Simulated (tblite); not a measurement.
# C3H5N (SMILES C#CCN) at GFN1-xTB

What is the electronic atomisation energy of C3H5N at GFN1-xTB? 

The results are computed with tblite 0.8.0.

19 further runs of the same task are left out: 19 set aside as unsound or not needed.

**1. Starting point**

C3H5N has 9 atoms, charge 0, and is taken as a singlet. As SMILES, `C#CCN`. Geometry: optimised at GFN1-xTB. This is one conformer, not always the lowest.

Bond lengths: C1–C2 1.200 Å, C2–C3 1.464 Å, C3–N4 1.459 Å, C1–H5 1.058 Å, C3–H6 1.095 Å, C3–H7 1.095 Å, N4–H8 1.015 Å, N4–H9 1.015 Å. Some angles: C1–C2–C3 177.0°, C2–C3–N4 111.1°, C2–C1–H5 178.8°, C2–C3–H6 110.0°, C2–C3–H7 110.0°, N4–C3–H6 108.7°, N4–C3–H7 108.7°, C3–N4–H8 108.6°, C3–N4–H9 108.6°, H6–C3–H7 108.2°.

**2. Vibrational wavenumbers at GFN1-xTB**

Input file start.xyz:

```xyz
9
start geometry
C     -1.131971     0.779746    -1.467163
C     -0.237739     0.474077    -0.727590
C      0.802566     0.057770     0.214714
N      0.263123    -0.839918     1.230709
H     -1.905537     1.061720    -2.131042
H      1.606782    -0.458826    -0.320216
H      1.230058     0.935222     0.711759
H     -0.141100    -1.647654     0.768019
H     -0.486182    -0.362136     1.720811
```

Input file job.py:

```python
import json
import numpy as np
from tblite.interface import Calculator
from tblite.interface import symbols_to_numbers
from ase.data import atomic_masses

symbols = list(map(str, np.loadtxt("start.xyz", skiprows=2, usecols=0, dtype=str, ndmin=1)))
numbers = np.array(symbols_to_numbers(symbols))
positions = np.loadtxt("start.xyz", skiprows=2, usecols=(1, 2, 3), ndmin=2) / 0.529177210903

xtb = Calculator("GFN1-xTB", numbers, positions, charge=0, uhf=0)
xtb.set("verbosity", 0)
xtb.set("accuracy", 0.01)
res = xtb.singlepoint()
h = 0.005  # bohr
n = positions.size
H, D = np.zeros((n, n)), np.zeros((n, 3))
for a in range(n):
    g, d = [], []
    for sign in (1, -1):
        x = positions.ravel().copy()
        x[a] += sign * h
        xtb.update(x.reshape(-1, 3))
        y = xtb.singlepoint()
        g.append(y.get('gradient').ravel())
        d.append(y.get('dipole'))
    H[a], D[a] = (g[0] - g[1]) / (2 * h), (d[0] - d[1]) / (2 * h)
mass = np.repeat(atomic_masses[numbers], 3)
H = (H + H.T) / 2 / np.sqrt(np.outer(mass, mass))
# project out translations and rotations
com = positions - atomic_masses[numbers] @ positions / atomic_masses[numbers].sum()
T = [np.tile(v, len(numbers)) for v in np.eye(3)] + [np.cross(com, v).ravel() for v in np.eye(3)]
U, sv, _ = np.linalg.svd((np.array(T) * np.sqrt(mass)).T)
Q = U[:, (sv > 1e-3 * sv.max()).sum():]
w, V = np.linalg.eigh(Q.T @ H @ Q)
freq = np.sign(w) * np.sqrt(np.abs(w)) * 5140.487
inten = (((Q @ V).T / np.sqrt(mass)) @ D) ** 2
inten = inten.sum(axis=1) * 974.88
print(f"E = {res.get('energy'):.8f} Eh, max gradient {np.abs(res.get('gradient')).max():.2e} Eh/bohr")
print("mode   frequency/cm^-1   IR/(km/mol)")
for i, (v, s) in enumerate(zip(freq, inten), 1):
    print(f"{i:4d} {v:14.2f} {s:14.3f}")
zpe = freq[freq > 0].sum() / 2 / 219474.63
print(f"imaginary modes: {(freq < -10).sum()}, zero-point energy {zpe:.6f} Eh = {zpe * 2625.4996:.4f} kJ/mol")
out = {k: np.asarray(res.get(k)).tolist() for k in ("energy", "gradient", "charges", "dipole", "orbital-energies", "orbital-occupations")}
out.update(symbols=symbols, positions=(positions * 0.529177210903).tolist(), frequencies=freq.tolist(), intensities=inten.tolist(), zpe=zpe)
json.dump(out, open("results.json", "w"))
```

Run with:

```
$ python job.py
```

Output:

```text
E = -12.16552719 Eh, max gradient 2.53e-05 Eh/bohr
mode   frequency/cm^-1   IR/(km/mol)
   1         175.90          1.276
   2         217.30         57.694
   3         314.14         29.610
   4         492.63          4.894
   5         649.00         26.543
   6         668.70         27.264
   7         872.91          2.418
   8         916.15        101.631
   9        1004.99        202.427
  10        1081.83         13.681
  11        1123.62          0.005
  12        1302.40         13.143
  13        1313.78          4.406
  14        1440.40          3.263
  15        1571.94         82.496
  16        2282.53         14.936
  17        2998.85         19.019
  18        3020.88         16.509
  19        3372.03          8.250
  20        3420.18          6.100
  21        3494.32          1.244
imaginary modes: 0, zero-point energy 0.072296 Eh = 189.8143 kJ/mol
```

Wall time 0.33 s (1 thread of Intel Xeon at 2.70GHz, shared host).

**3. The C atom: the energy at GFN1-xTB**

Input file geom.xyz:

```xyz
1
start geometry
C      0.000000     0.000000     0.000000
```

Input file run.py:

```python
import json
import numpy as np
from tblite.interface import Calculator
from tblite.interface import symbols_to_numbers

symbols = list(map(str, np.loadtxt("geom.xyz", skiprows=2, usecols=0, dtype=str, ndmin=1)))
numbers = np.array(symbols_to_numbers(symbols))
positions = np.loadtxt("geom.xyz", skiprows=2, usecols=(1, 2, 3), ndmin=2) / 0.529177210903

tb = Calculator("GFN1-xTB", numbers, positions, charge=0, uhf=2)
tb.set("verbosity", 0)
tb.set("accuracy", 0.1)
tb.add("spin-polarization", 1.0)
res = tb.singlepoint()

print(f"Energy: {res.get('energy') * 627.5095:.8f} kcal/mol")
eps = np.atleast_2d(res.get("orbital-energies")) * 27.211386
occ = np.atleast_2d(res.get("orbital-occupations"))
filled = occ.sum(axis=0) if eps.shape[0] == 1 else occ[0]
homo = np.nonzero(filled > 0.5)[0].max()
print(f"HOMO {eps[0, homo]:.4f} eV")
if homo + 1 < eps.shape[1]:
    print(f"LUMO {eps[0, homo + 1]:.4f} eV, gap {eps[0, homo + 1] - eps[0, homo]:.4f} eV")
mu = res.get("dipole") * 2.541746
print(f"dipole: {np.linalg.norm(mu):.4f} D, components " + " ".join(f"{c:.4f}" for c in mu))
q = res.get("charges")
print("Charges:", " ".join(f"{s}{i + 1}={c:+.4f}" for i, (s, c) in enumerate(zip(symbols, q))))
out = {k: np.asarray(res.get(k)).tolist() for k in ("energy", "gradient", "charges", "dipole", "orbital-energies", "orbital-occupations")}
out.update(symbols=symbols, positions=(positions * 0.529177210903).tolist())
json.dump(out, open("results.json", "w"))
```

Run with:

```
$ python run.py
```

Output:

```text
Energy: -1119.89851391 kcal/mol
HOMO -11.2868 eV
dipole: 0.0000 D, components 0.0000 0.0000 0.0000
Charges: C1=+0.0000
```

Run time: 0.17 s. Hardware: 1 thread of Intel Xeon at 2.70GHz, shared host.

**4. The H atom: the energy at GFN1-xTB**

Input file job.py:

```python
import json
import numpy as np
from tblite.interface import Calculator

symbols = ["H"]
numbers = np.array([1])
positions = np.array([  # bohr
    [0.000000, 0.000000, 0.000000],
])

calculator = Calculator("GFN1-xTB", numbers, positions, charge=0, uhf=1)
calculator.set("accuracy", 0.1)
calculator.add("spin-polarization", 1.0)
wfn = calculator.singlepoint()

print(f"total energy: {wfn.get('energy'):.8f} Eh")
eps = np.atleast_2d(wfn.get("orbital-energies")) * 27.211386
occ = np.atleast_2d(wfn.get("orbital-occupations"))
filled = occ.sum(axis=0) if eps.shape[0] == 1 else occ[0]
homo = np.nonzero(filled > 0.5)[0].max()
print("  MO   occupation   energy/eV")
for i in range(max(0, homo - 4), min(eps.shape[1], homo + 5)):
    print(f"{i + 1:4d} {filled[i]:10.4f} {eps[0, i]:12.4f}")
mu = wfn.get("dipole") * 2.541746
print(f"dipole: {np.linalg.norm(mu):.4f} D, components " + " ".join(f"{c:.4f}" for c in mu))
q = wfn.get("charges")
print("Charges:", " ".join(f"{s}{i + 1}={c:+.4f}" for i, (s, c) in enumerate(zip(symbols, q))))
out = {k: np.asarray(wfn.get(k)).tolist() for k in ("energy", "gradient", "charges", "dipole", "orbital-energies", "orbital-occupations")}
out.update(symbols=symbols, positions=(positions * 0.529177210903).tolist())
json.dump(out, open("results.json", "w"))
```

Run the same way, it converges to -0.43724 Eh (log not shown).

**5. The N atom: the energy at GFN1-xTB**

Input file start.xyz:

```xyz
1

N      0.000000     0.000000     0.000000
```

Input file script.py:

```python
import json
import numpy as np
from ase.io import read
from tblite.ase import TBLite
from ase.units import kJ, mol as mol_
from ase.units import Debye

mol = read("start.xyz")
start = mol.get_positions()

mol.calc = TBLite(
    method="GFN1-xTB",
    charge=0,
    multiplicity=4,
    accuracy=0.1,
    spin_polarization=1.0,
    verbosity=0,
)
print(f"E: {mol.get_potential_energy() / (kJ / mol_):.6f} kJ/mol")
print(f"Dipole: {np.linalg.norm(mol.get_dipole_moment()) / Debye:.4f} D")
for a, q in zip(mol, mol.get_charges()):
    print(f"{a.symbol}{a.index + 1} {q:+.4f}")
json.dump(dict(energy=mol.get_potential_energy(), forces=mol.get_forces().tolist(), dipole=mol.get_dipole_moment().tolist(), charges=mol.get_charges().tolist(),
               symbols=mol.get_chemical_symbols(), start=start.tolist(), final=mol.positions.tolist()), open("results.json", "w"))
```

Run the same way, it converges to -3.00978 Eh (log not shown).

**6. What came out**

Level: GFN1-xTB.

| quantity | value |
| --- | --- |
| molecule: total energy | -12.16553 Eh |
| molecule: dipole moment | 1.22 D |
| molecule: HOMO energy | -11.24 eV |
| molecule: LUMO energy | -5.31 eV |
| molecule: HOMO–LUMO gap | 5.93 eV |
| molecule: largest force on an atom | 0.002 eV/Å |
| molecule: lowest harmonic wavenumber | 176 cm⁻¹ |
| molecule: highest harmonic wavenumber | 3494 cm⁻¹ |
| molecule: zero-point energy | 189.8 kJ/mol |
| C atom: total energy | -1.78467 Eh |
| C atom: dipole moment | 0.00 D |
| C atom: HOMO energy (as the program lists it) | -11.29 eV |
| C atom: largest force on an atom | 0.000 eV/Å |
| H atom: total energy | -0.43724 Eh |
| H atom: dipole moment | 0.00 D |
| H atom: HOMO energy (as the program lists it) | -12.87 eV |
| H atom: largest force on an atom | 0.000 eV/Å |
| N atom: total energy | -3.00978 Eh |
| N atom: dipole moment | 0.00 D |
| N atom: largest force on an atom | 0.000 eV/Å |
| electronic atomisation energy | 43.961 eV |

In words: Taking the molecule apart into free atoms costs 43.96 eV (4242 kJ/mol), before zero-point energy and without spin-orbit coupling. Tight-binding and semi-empirical models aren't fitted to free atoms, so this value can be far from the true one. All 21 modes (molecule) are real, so the shape is a minimum at this level.
